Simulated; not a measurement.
**triplet NBrO at 6 levels**

Aim: a comparison of 6 runs (U-r2SCAN/STO-3G, U-wB97X/STO-3G, UB3LYP/STO-3G, UCCSD/STO-3G, UCCSD(T)/STO-3G, FCI/STO-3G) of triplet NBrO. 

The calculation is run with an electronic-structure code.

51 further runs of the same task are left out: 13 that didn't finish, 38 set aside as unsound or not needed.

## (1) The molecule

NBrO: 3 atoms, total charge 0, spin state triplet. As SMILES of the parent species, `O=NBr`. Geometry: relaxed at GFN2-xTB. That shape belongs to the parent species and isn't relaxed for this state.

Bond lengths: O1–N2 1.157 Å, N2–Br3 1.983 Å. Angles: O1–N2–Br3 116.9°.

## (2) The energy at U-r2SCAN/STO-3G (run 1)

The input, input.yaml:

```yaml
crystal:
  periodic: [false, false, false]
  atoms:
    - {symbol: O, position_ang: [0.940720, -0.638530, 0.448830]}
    - {symbol: N, position_ang: [-0.074760, -0.582070, -0.103500]}
    - {symbol: Br, position_ang: [-0.865960, 1.220600, -0.345330]}
basis:
  gaussian: {orbitals: STO-3G}
magnetization: {spin_polarized: true, initial_magnetization: 2}
hamiltonian: {xc: {name: r2SCAN}}
accuracy: high
```

Command:

```bash
$ dft run input.yaml --threads 1 --pin off --max-ram 2610MiB --events-out events.jsonl --progress --plain --runs-dir runs
```

Output:

```text
Warning: RAYON_NUM_THREADS=1 ignored (pool sized by the plan → 1); use --threads N
Functional definition: r2SCAN
  name "r2SCAN"
  parameter k0 = 0.174
  parameter k1 = 0.065
  parameter a1 = 4.9479
  exchange = r2scan_x(k0 = k0, k1 = k1, a1 = a1)
  correlation = r2scan_c
396 factors; integrals over basis functions are off by at most 2.2e-8 eV
mean field evaluation 1: about -72766.5843 eV, gradient 6.3e0 eV
mean field evaluation 2: about -72766.0699 eV, gradient 1.1e1 eV
mean field evaluation 4: about -72766.9564 eV, gradient 8.1e-1 eV
mean field evaluation 8: about -72766.9303 eV, gradient 3.4e-3 eV
mean field evaluation 16: about -72766.9303 eV, gradient 5.6e-7 eV
mean field evaluation 32: about -72764.6469 eV, gradient 7.2e-2 eV
mean field -72766.93034473 eV, -2674.1353669719 hartree, gradient 6.5e-8 eV, S^2 2.003617; 4 other end points of the search recorded, 0 dependent functions left out
reference -72766.93034502 eV, -2674.1353669826 hartree; 26, 24 occupied and 2, 4 virtual orbitals, 396 factors
Total energy: -72766.93034502 eV, -2674.1353669826 hartree
```

It took 11 s on 1 thread of Arm Neoverse V1, shared host; peak memory 0.22 GiB.

## (3) A single-point energy at U-wB97X/STO-3G (run 2)

The input, molecule.yaml:

```yaml
basis:
  gaussian: {orbitals: STO-3G}
crystal:
  periodic: [false, false, false]
  atoms:
    - {symbol: O, position_ang: [0.940720, -0.638530, 0.448830]}
    - {symbol: N, position_ang: [-0.074760, -0.582070, -0.103500]}
    - {symbol: Br, position_ang: [-0.865960, 1.220600, -0.345330]}
total_charge: 0
magnetization: {spin_polarized: true, initial_magnetization: 2}
hamiltonian: {xc: {name: wB97X}}
accuracy: high
```

Command:

```bash
$ dft run molecule.yaml --threads 1 --pin off --max-ram 2610MiB --events-out events.jsonl --progress --plain --runs-dir runs
```

Output (excerpt; [...] marks lines left out):

```text
Warning: RAYON_NUM_THREADS=1 ignored (pool sized by the plan → 1); use --threads N
Functional definition: wB97X
  name "wB97X"
[...]
      + exact_x_lr(omega)
[...]
      + integral(e_c_pw_opposite_spin*poly(b97_u_opposite, 1, cos1, cos2, cos3, cos4))
396 factors; integrals over basis functions are off by at most 2.2e-8 eV
119 factors; integrals over basis functions are off by at most 1.3e-9 eV
[...]
mean field -72767.01682967 eV, -2674.1385452347 hartree, gradient 5.0e-8 eV, S^2 2.010512; 0 other end points of the search recorded, 0 dependent functions left out
reference -72767.01682882 eV, -2674.1385452037 hartree; 26, 24 occupied and 2, 4 virtual orbitals, 396 factors
Total energy: -72767.01682882 eV, -2674.1385452037 hartree
```

It took 13 s on 1 thread of Arm Neoverse V1, shared host; peak memory 0.37 GiB.

Runs 3 to 5 aren't shown in full; the table further down has their settings and results.

## (4) The energy at FCI/STO-3G (run 6)

The input, input.yaml:

```yaml
crystal:
  periodic: [false, false, false]
  atoms:
    - symbol: O
      position_ang: [0.940720, -0.638530, 0.448830]
    - symbol: "N"
      position_ang: [-0.074760, -0.582070, -0.103500]
    - symbol: Br
      position_ang: [-0.865960, 1.220600, -0.345330]
basis:
  gaussian: {orbitals: STO-3G}
magnetization: {spin_polarized: true, initial_magnetization: 2}
correlation: {method: fci, frozen_orbitals: {Br: 9, "N": 1, O: 1}}
accuracy: high
```

Command:

```bash
$ dft run input.yaml --threads 1 --pin off --max-ram 2610MiB --events-out events.jsonl --progress --plain --runs-dir runs
```

Output (excerpt; [...] marks lines left out):

```text
Warning: RAYON_NUM_THREADS=1 ignored (pool sized by the plan → 1); use --threads N
Functional definition: HF
  name "HF"
[...]
396 factors; integrals over basis functions are off by at most 2.2e-8 eV
[...]
mean field -72712.75322375 eV, -2672.1443944986 hartree, gradient 2.5e-8 eV, S^2 2.088097; 3 other end points of the search recorded, 0 dependent functions left out
determinant -72712.75322375 eV, -2672.1443944986 hartree, with singles and doubles -72715.92505045 eV, -2672.2609569797 hartree
determinant -72710.31188167 eV, -2672.0546768319 hartree, with singles and doubles -72713.86405258 eV, -2672.1852167051 hartree
11 core orbitals not correlated: weight in the atoms' cores, before any rotation towards them, 1.000 or more for the frozen orbitals, at most 0.000 for the correlated occupied ones
reference -72712.35685577 eV, -2672.1298282438 hartree; 15, 13 occupied and 2, 4 virtual orbitals, 396 factors
state -72716.03864903 eV, -2672.2651316506 hartree
Total energy: -72716.03864903 eV, -2672.2651316506 hartree
```

Wall time 1.9 s (1 thread of Arm Neoverse V1, shared host).

## (5) The series

| run | level | frozen core orbitals | energy (Eh) | ⟨S²⟩ | wall time |
| --- | --- | --- | --- | --- | --- |
| 1 | U-r2SCAN/STO-3G | – | -2674.135367 | 2.004 | 11 s |
| 2 | U-wB97X/STO-3G | – | -2674.138545 | 2.011 | 13 s |
| 3 | UB3LYP/STO-3G | – | -2674.059264 | 2.006 | 2.3 s |
| 4 | UCCSD/STO-3G | 11 | -2672.260893 | 2.088 | 1.1 s |
| 5 | UCCSD(T)/STO-3G | 11 | -2672.263235 | 2.088 | 1 s |
| 6 | FCI/STO-3G | 11 | -2672.265132 | – | 1.9 s |

## (6) Summary of results

```
                                           quantity           value
                                run 6: total energy  -2672.26513 Eh
run 6: correlation energy (11 core orbitals frozen)      -135.3 mEh
```

Against full CI in this basis: UCCSD +4.2 mEh; UCCSD(T) +1.9 mEh. Totals of different functionals can't be ranked against each other. In runs 1, 2, 3, 4, 5, 6 the basis is minimal, so the values are rough. All runs together took 30 s, the longest 13 s.
